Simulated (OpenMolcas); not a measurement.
# BeH2 (SMILES [H][Be][H]): a chain of runs

Aim: a series of 9 runs (HF/pcseg-0, CASSCF(4,6)/pcseg-0, CASPT2(4,6)/pcseg-0, CASPT2[IPEA 0](4,6)/pcseg-0, SC-NEVPT2(4,6)/pcseg-0, PC-NEVPT2(4,6)/pcseg-0, MC-PDFT[tPBE](4,6)/pcseg-0, MRCI(4,6)/pcseg-0, and more) of BeH2. 

Program for the calculation: OpenMolcas 26.06.

## Step 1: The structure to begin with

The species is BeH2 (3 atoms), meant as a singlet with charge 0. SMILES: `[H][Be][H]`. The Be1–H2 distance was set to 2.559 Å, away from the relaxed value. At this shape a bond of the SMILES string is far longer than usual.

Bond lengths: Be1–H3 1.279 Å.

## Step 2: The energy at HF/pcseg-0 (run 1)

Contents of step1.inp:

```
>>> EXPORT MOLCAS_PRINT=2
&gateway
baslib
$CurrDir
coord
3
bohr
Be     0.03118048     0.04121493    -2.41725640
H     -0.03435522    -0.04302906     2.41718648
H      0.06872934     0.08605813    -4.83434839
basis
pcseg-0
group
NoSym
&seward
&scf
prorbitals
1 1
```

The basis set pcseg-0 is read from a file made from the Basis Set Exchange's data (not shown).

The run is started by

```bash
$ export MOLCAS_MEM=1860
$ pymolcas step1.inp > step1.log
```

Log, cut to the lines that bear on the results:

```text
--- Start Module: gateway ---
[...]
--- Stop Module: gateway /rc=_RC_ALL_IS_WELL_ ---
--- Start Module: seward ---
[...]
      Basis functions           10
--- Stop Module: seward /rc=_RC_ALL_IS_WELL_ ---
--- Start Module: scf ---
[...]
       Convergence after   8 Iterations
[...]
::    Total SCF energy                                -15.5898297574
[...]
      Total spin, S                                     0.0000000000
[...]
      Total electronic charge=    6.000000
      Total            charge=   -0.000000
[...]
      Dipole Moment (debye):
      Origin of the operator (angstrom)=    0.0151    0.0199   -1.1623
                   X=  3.0099E-02               Y=  4.1545E-02               Z= -2.5144E+00           Total=  2.5149E+00
      Quadrupole Moment (debye*angstrom):
[...]
--- Stop Module: scf /rc=_RC_ALL_IS_WELL_ ---
[...]
```

Run time: 1.6 s. Hardware: 1 thread of Arm Neoverse V1, shared host; peak memory 0.37 GiB.

## Step 3: The energy at CASSCF(4,6)/pcseg-0 (run 2)

Contents of step2.inp:

```
* BeH2 CASSCF
&GATEWAY
BASLIB=$CurrDir
COORD
3
bohr
Be     0.03118048     0.04121493    -2.41725640
H     -0.03435522    -0.04302906     2.41718648
H      0.06872934     0.08605813    -4.83434839
BASIS=pcseg-0
GROUP=NoSym
&SEWARD
&RASSCF
FILEORB=$CurrDir/step1.ScfOrb
SPIN=1
NACTEL=4 0 0
INACTIVE=1
RAS2=6
ORBLISTING=Nothing
ORBAPPEAR=Compact
```

The basis set pcseg-0 is read from a file made from the Basis Set Exchange's data (not shown).

The run is started by

```bash
$ export MOLCAS_MEM=1860
$ pymolcas step2.inp > step2.log
```

Log, cut to the lines that bear on the results:

```text
--- Start Module: gateway ---
[...]
--- Stop Module: gateway /rc=_RC_ALL_IS_WELL_ ---
--- Start Module: seward ---
[...]
      Basis functions           10
--- Stop Module: seward /rc=_RC_ALL_IS_WELL_ ---
--- Start Module: rasscf ---
[...]
      Number of active orbitals                  6
[...]
      Spin quantum number                      0.0
[...]
      Active orbitals                            6
[...]
      Number of CSFs                           105
[...]
      Number of root(s) required                 1
[...]
      Convergence after 12 iterations
[...]
      printout of CI-coefficients larger than  0.05 for root  1
      energy=     -15.651078
      conf/sym  111111     Coeff  Weight
             1  220000  -0.93823 0.88027
             4  202000   0.31837 0.10136
            48  020002   0.07190 0.00517
      Natural orbitals and occupation numbers for root  1
      sym 1:   1.970678   1.786276   0.209967   0.008483   0.008483   0.016112
      ************************************************************************************************************************
      *                                                    Final results                                                     *
[...]
::    RASSCF root number  1 Total energy:    -15.65107771
[...]
      Total electronic charge=    6.000000
      Total            charge=   -0.000000
[...]
      Dipole Moment (debye):
      Origin of the operator (angstrom)=    0.0151    0.0199   -1.1623
                   X=  1.3662E-02               Y=  1.9200E-02               Z= -1.1766E+00           Total=  1.1768E+00
      Quadrupole Moment (debye*angstrom):
[...]
--- Stop Module: rasscf /rc=_RC_ALL_IS_WELL_ ---
[...]
```

Wall time 1.8 s (1 thread of Arm Neoverse V1, shared host); peak memory 0.37 GiB.

Run 3 isn't shown in full; the table further down has it.

## Step 4: The energy at CASPT2[IPEA 0](4,6)/pcseg-0 (run 4)

Contents of step4.inp:

```
* BeH2 CASPT2

&GATEWAY
  BASLIB=$CurrDir
  COORD
  3
  bohr
  Be     0.03118048     0.04121493    -2.41725640
  H     -0.03435522    -0.04302906     2.41718648
  H      0.06872934     0.08605813    -4.83434839
  BASIS=pcseg-0
  GROUP=NoSym

&SEWARD

&RASSCF
  FILEORB=$CurrDir/step2.RasOrb
  SPIN=1
  NACTEL=4 0 0
  INACTIVE=1
  RAS2=6
  ORBLISTING=Nothing
  ORBAPPEAR=Compact

&CASPT2
  IPEA=0
  IMAGINARY=0.1
  FROZEN=0
```

The basis set pcseg-0 is read from a file made from the Basis Set Exchange's data (not shown).

The run is started by

```bash
$ export MOLCAS_MEM=1860
$ pymolcas step4.inp > step4.log
```

Log, cut to the lines that bear on the results:

```text
--- Start Module: gateway ---
[...]
--- Stop Module: gateway /rc=_RC_ALL_IS_WELL_ ---
[...]
      Basis functions           10
[...]
--- Start Module: rasscf ---
[...]
      Number of active orbitals                  6
[...]
      Spin quantum number                      0.0
[...]
      Active orbitals                            6
[...]
      Number of CSFs                           105
[...]
      Number of root(s) required                 1
[...]
      Convergence after  4 iterations
[...]
      printout of CI-coefficients larger than  0.05 for root  1
      energy=     -15.651078
      conf/sym  111111     Coeff  Weight
             1  220000  -0.93823 0.88027
             4  202000   0.31837 0.10136
            48  020002   0.07190 0.00517
      Natural orbitals and occupation numbers for root  1
      sym 1:   1.970678   1.786278   0.209965   0.008483   0.008483   0.016112
      ************************************************************************************************************************
      *                                                    Final results                                                     *
[...]
::    RASSCF root number  1 Total energy:    -15.65107771
[...]
      Total electronic charge=    6.000000
      Total            charge=   -0.000000
[...]
      Dipole Moment (debye):
      Origin of the operator (angstrom)=    0.0151    0.0199   -1.1623
                   X=  1.3662E-02               Y=  1.9200E-02               Z= -1.1766E+00           Total=  1.1768E+00
      Quadrupole Moment (debye*angstrom):
[...]
--- Stop Module: rasscf /rc=_RC_ALL_IS_WELL_ ---
--- Start Module: caspt2 ---
[...]
 ###    WARNING: User changed nr of frozen orbitals.                         ###
 ###############################################################################
[...]
      E2 (Variational):          -0.0038517381
      Total energy:             -15.6549294489
[...]
      Reference weight:           0.99785
[...]
::    CASPT2 Root  1     Total energy:    -15.65492945
[...]
--- Stop Module: caspt2 /rc=_RC_ALL_IS_WELL_ ---
[...]
```

Wall time 1.8 s (1 thread of Arm Neoverse V1, shared host); peak memory 0.37 GiB.

Runs 5 to 8 aren't shown in full; the table further down has their settings and results.

## Step 5: A single-point energy at MRACPF(4,6)/pcseg-0 (run 9)

Contents of step9.inp:

```
>>> EXPORT MOLCAS_PRINT=2
&GATEWAY
BasLib=$CurrDir
Coord
3
bohr
Be     0.03118048     0.04121493    -2.41725640
H     -0.03435522    -0.04302906     2.41718648
H      0.06872934     0.08605813    -4.83434839
Basis=pcseg-0
Group=NoSym
&SEWARD
&RASSCF
FileOrb=$CurrDir/step2.RasOrb
Spin=1
Nactel=4 0 0
Inactive=1
Ras2=6
OrbListing=Nothing
OrbAppear=Compact
&MOTRA
LumOrb
Frozen=0
&GUGA
Electrons=6
Spin=1
Inactive=1
Active=6
CIAll=1
&MRCI
ACPF
```

The basis set pcseg-0 is read from a file made from the Basis Set Exchange's data (not shown).

The run is started by

```bash
$ export MOLCAS_MEM=1860
$ pymolcas step9.inp > step9.log
```

Log, cut to the lines that bear on the results:

```text
--- Start Module: gateway ---
[...]
--- Stop Module: gateway /rc=_RC_ALL_IS_WELL_ ---
[...]
      Basis functions           10
[...]
      Number of active orbitals                  6
[...]
      Spin quantum number                      0.0
[...]
      Active orbitals                            6
[...]
      Number of CSFs                           105
[...]
      Number of root(s) required                 1
[...]
      Convergence after  4 iterations
[...]
      printout of CI-coefficients larger than  0.05 for root  1
      energy=     -15.651078
      conf/sym  111111     Coeff  Weight
             1  220000  -0.93823 0.88027
             4  202000   0.31837 0.10136
            48  020002   0.07190 0.00517
      Natural orbitals and occupation numbers for root  1
      sym 1:   1.970678   1.786278   0.209965   0.008483   0.008483   0.016112
      ************************************************************************************************************************
      *                                                    Final results                                                     *
[...]
::    RASSCF root number  1 Total energy:    -15.65107771
[...]
      Dipole Moment (debye):
      Origin of the operator (angstrom)=    0.0151    0.0199   -1.1623
                   X=  1.3662E-02               Y=  1.9200E-02               Z= -1.1766E+00           Total=  1.1768E+00
      Quadrupole Moment (debye*angstrom):
[...]
      *** WARNING: Default frozen orbitals is overwritten by user input.
      *** Default values:   1
[...]
--- Start Module: guga ---
[...]
--- Stop Module: guga /rc=_RC_ALL_IS_WELL_ ---
--- Start Module: mrci ---
[...]
       USE THE DEFAULT ACPF G-VALUE GFAC=  0.33333333333333331
[...]
    MR ACPF CALCULATION.
[...]
            REFERENCE CI ENERGY:   -15.65107771
[...]
        ACPF CORRELATION ENERGY:    -0.00499311
                    ACPF ENERGY:   -15.65607083
[...]
      Total electronic charge=    6.000000
      Total            charge=   -0.000000
[...]
  ACPF State   1     Total energy:    -15.65607083
[...]
--- Stop Module: mrci /rc=_RC_ALL_IS_WELL_ ---
[...]
```

It took 2 s on 1 thread of Arm Neoverse V1, shared host; peak memory 0.37 GiB.

## Step 6: Overview of the runs

```tsv
run	level	active rule	inactive	energy (Eh)	dipole moment (D) of the reference	wall time
1	HF/pcseg-0	–	–	-15.589830	2.51	1.6 s
2	CASSCF(4,6)/pcseg-0	full valence	1	-15.651078	1.18	1.8 s
3	CASPT2(4,6)/pcseg-0	full valence	1	-15.654829	1.18	1.8 s
4	CASPT2[IPEA 0](4,6)/pcseg-0	full valence	1	-15.654929	1.18	1.8 s
5	SC-NEVPT2(4,6)/pcseg-0	full valence	1	-15.654160	1.18	1.8 s
6	PC-NEVPT2(4,6)/pcseg-0	full valence	1	-15.654194	1.18	1.8 s
7	MC-PDFT[tPBE](4,6)/pcseg-0	full valence	1	-15.711649	1.18	1.9 s
8	MRCI(4,6)/pcseg-0	full valence	1	-15.656058	1.18	2 s
9	MRACPF(4,6)/pcseg-0	full valence	1	-15.656071	1.18	2 s
```

## Step 7: What came out

| quantity | value |
| --- | --- |
| run 9, MRACPF(4,6)/pcseg-0: total energy | -15.65607 Eh |
| run 9, MRACPF(4,6)/pcseg-0: dipole moment (CASSCF density) | 1.18 D |

What this shows: Below the HF energy at the same shape and in the same basis (pcseg-0): CASSCF(4,6) -61.2 mEh; CASPT2(4,6) -65.0 mEh; CASPT2[IPEA 0](4,6) -65.1 mEh; SC-NEVPT2(4,6) -64.3 mEh; PC-NEVPT2(4,6) -64.4 mEh; MRCI(4,6) -66.2 mEh. Active-space methods hold only the correlation inside their space unless a perturbation or CI step follows. In run 1 a closed-shell determinant meets a far-stretched bond, which it describes badly. All runs together took 17 s, the longest 2 s.
